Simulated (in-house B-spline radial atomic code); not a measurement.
**Ts¹¹⁴⁺: ionisation energy by several methods**

How far do functionals differ on the ionisation energy of Ts¹¹⁴⁺? Each run solves Ts¹¹⁴⁺ and then the next ion (1s2).

Program: in-house B-spline radial atomic code version 1. Level of theory: scalar-relativistic (X2C), several functionals, spin-polarised, exact exchange averaged over the configuration; spherical all-electron atom at the radial basis limit. These are calculated values, not measurements, unless marked.

### Step 1. Starting point

- element: tennessine (Z = 117)
- charge: +114
- electrons: 3
- configuration: [He] 2s1
- nucleus: Fermi, rms radius 6.129 fm

The outer shells:

[He] 2s1
```
[He] core
2s [↑ ]
```

Where spins are not typed, each open shell is filled with up spins first.

The configuration is taken from the isoelectronic series, and need not be the lowest at this charge.

### Step 2. B97-1, a global hybrid

Settings, as recorded:

```ini
Z = 117
electrons = 3.0
configuration = [He] 2s1
hamiltonian = x2c
method = b97_1
spin_polarised = True
nucleus = fermi
rms_radius = 6.128898200322215
mass_number = 294
atomic_mass = 294.21084
speed_of_light = 137.035999084
exact_exchange = averaged over the configuration
```

On the command line:

```bash
$ python run_scf.py task.json out
```

The settings of every run stand in task.json; they run in order.

Results of the run (chosen fields of its result record, rounded):

```text
{
  "status": "converged",
  "scf [iteration, energy, orbital gradient]": [
    [1, -19945.7194494, 12.4],
    [2, -19954.8450041, 0.165],
    [3, -19954.8459633, 0.0814],
    [4, -19954.8461974, 0.0402],
    [5, -19954.8462729, 0.000479],
    [6, -19954.8462729, 4.57e-08]
  ],
  "energy [hartree]": {"total": -19954.8462729, "kinetic": 38325.1606529, "nuclear": -58476.1727779, "coulomb": 361.128471313, "exact_exchange": -32.2952931418, "xc": -132.667326114},
  "orbitals [hartree, bohr; first row names the columns]": [
    ["name", "occ", "eps", "<r>", "<r^2>", "<1/r>", "r_max"],
    ["1s up", 1.0, -8685.5315, 0.0078461, 9.5791e-05, 272.15, 0.0034519],
    ["1s down", 1.0, -8680.8277, 0.00785, 9.5865e-05, 271.95, 0.0034557],
    ["2s up", 1.0, -2291.0977, 0.035194, 0.0015413, 72.028, 0.030292]
  ],
  "sum_r [bohr^k]": {"-1": 616.1299, "1": 0.05089039, "2": 0.001732979},
  "ionisation_energy [hartree]": 2299.35991
}
```

It took 0.18 s on 1 thread, shared host.

The run also solves the next ion with the same method; the record keeps the difference, ionisation_energy.

### Step 3. r2SCAN0, a global hybrid

The settings differ from step 2 so:

```diff
@@ -4,3 +4,3 @@
 hamiltonian = x2c
-method = b97_1
+method = r2scan0
 spin_polarised = True
```

Main fields:

```text
{
  "status": "converged",
  "iterations": 6,
  "energy [hartree]": {"total": -19949.5232624, "kinetic": 38288.4815048, "nuclear": -58439.4709613, "coulomb": 361.041949507, "exact_exchange": -38.4377646946, "xc": -121.137990662},
  "orbitals [hartree, bohr; first row names the columns]": [
    ["name", "occ", "eps", "<r>"],
    ["1s up", 1.0, -8691.2214, 0.0078453],
    ["1s down", 1.0, -8685.5136, 0.0078504],
    ["2s up", 1.0, -2291.9386, 0.035201]
  ],
  "sum_r [bohr^k]": {"-1": 615.6639, "1": 0.05089684, "2": 0.001733284},
  "ionisation_energy [hartree]": 2298.73335
}
```

Run time: 0.1 s. Hardware: 1 thread, shared host.

Meta-GGA runs start from a PBE run whose iterations are not counted.

### Step 4. B3LYP, a global hybrid

The settings differ from step 3 so:

```diff
@@ -4,3 +4,3 @@
 hamiltonian = x2c
-method = r2scan0
+method = b3lyp
 spin_polarised = True
```

Main fields:

```text
{
  "status": "converged",
  "iterations": 6,
  "energy [hartree]": {"total": -19952.736767, "kinetic": 38313.8702365, "nuclear": -58464.8736232, "coulomb": 361.09390981, "exact_exchange": -30.7537783735, "xc": -132.073511677},
  "orbitals [hartree, bohr; first row names the columns]": [
    ["name", "occ", "eps", "<r>"],
    ["1s up", 1.0, -8685.3784, 0.0078473],
    ["1s down", 1.0, -8680.3893, 0.0078507],
    ["2s up", 1.0, -2291.0388, 0.035193]
  ],
  "sum_r [bohr^k]": {"-1": 615.988, "1": 0.05089081, "2": 0.001732902},
  "ionisation_energy [hartree]": 2299.42128
}
```

It took 0.07 s on 1 thread, shared host.

### Step 5. The ladder

| method | rung | total energy (hartree) | ΔSCF (eV) | −ε highest (eV) |
| --- | --- | --- | --- | --- |
| B97-1 | global hybrid | -19954.8463 | 62568.8 | 62343.9 (2s up) |
| r2SCAN0 | global hybrid | -19949.5233 | 62551.7 | 62366.8 (2s up) |
| B3LYP | global hybrid | -19952.7368 | 62570.4 | 62342.3 (2s up) |

What this shows: For the ionisation energy the methods span 18.7 eV, from r2SCAN0 (62551.7 eV) to B3LYP (62570.4 eV), which is 0.030 % of the mean. No tabulated value is at hand. Relativistic terms that a run leaves out are large in so heavy an atom.

Cost against accuracy (CPU time on one thread of a shared host; * marks runs that also wrote radial tables):

| method | CPU time |
| --- | --- |
| B3LYP | 0.07 s |
| r2SCAN0 | 0.1 s |
| B97-1 | 0.18 s |
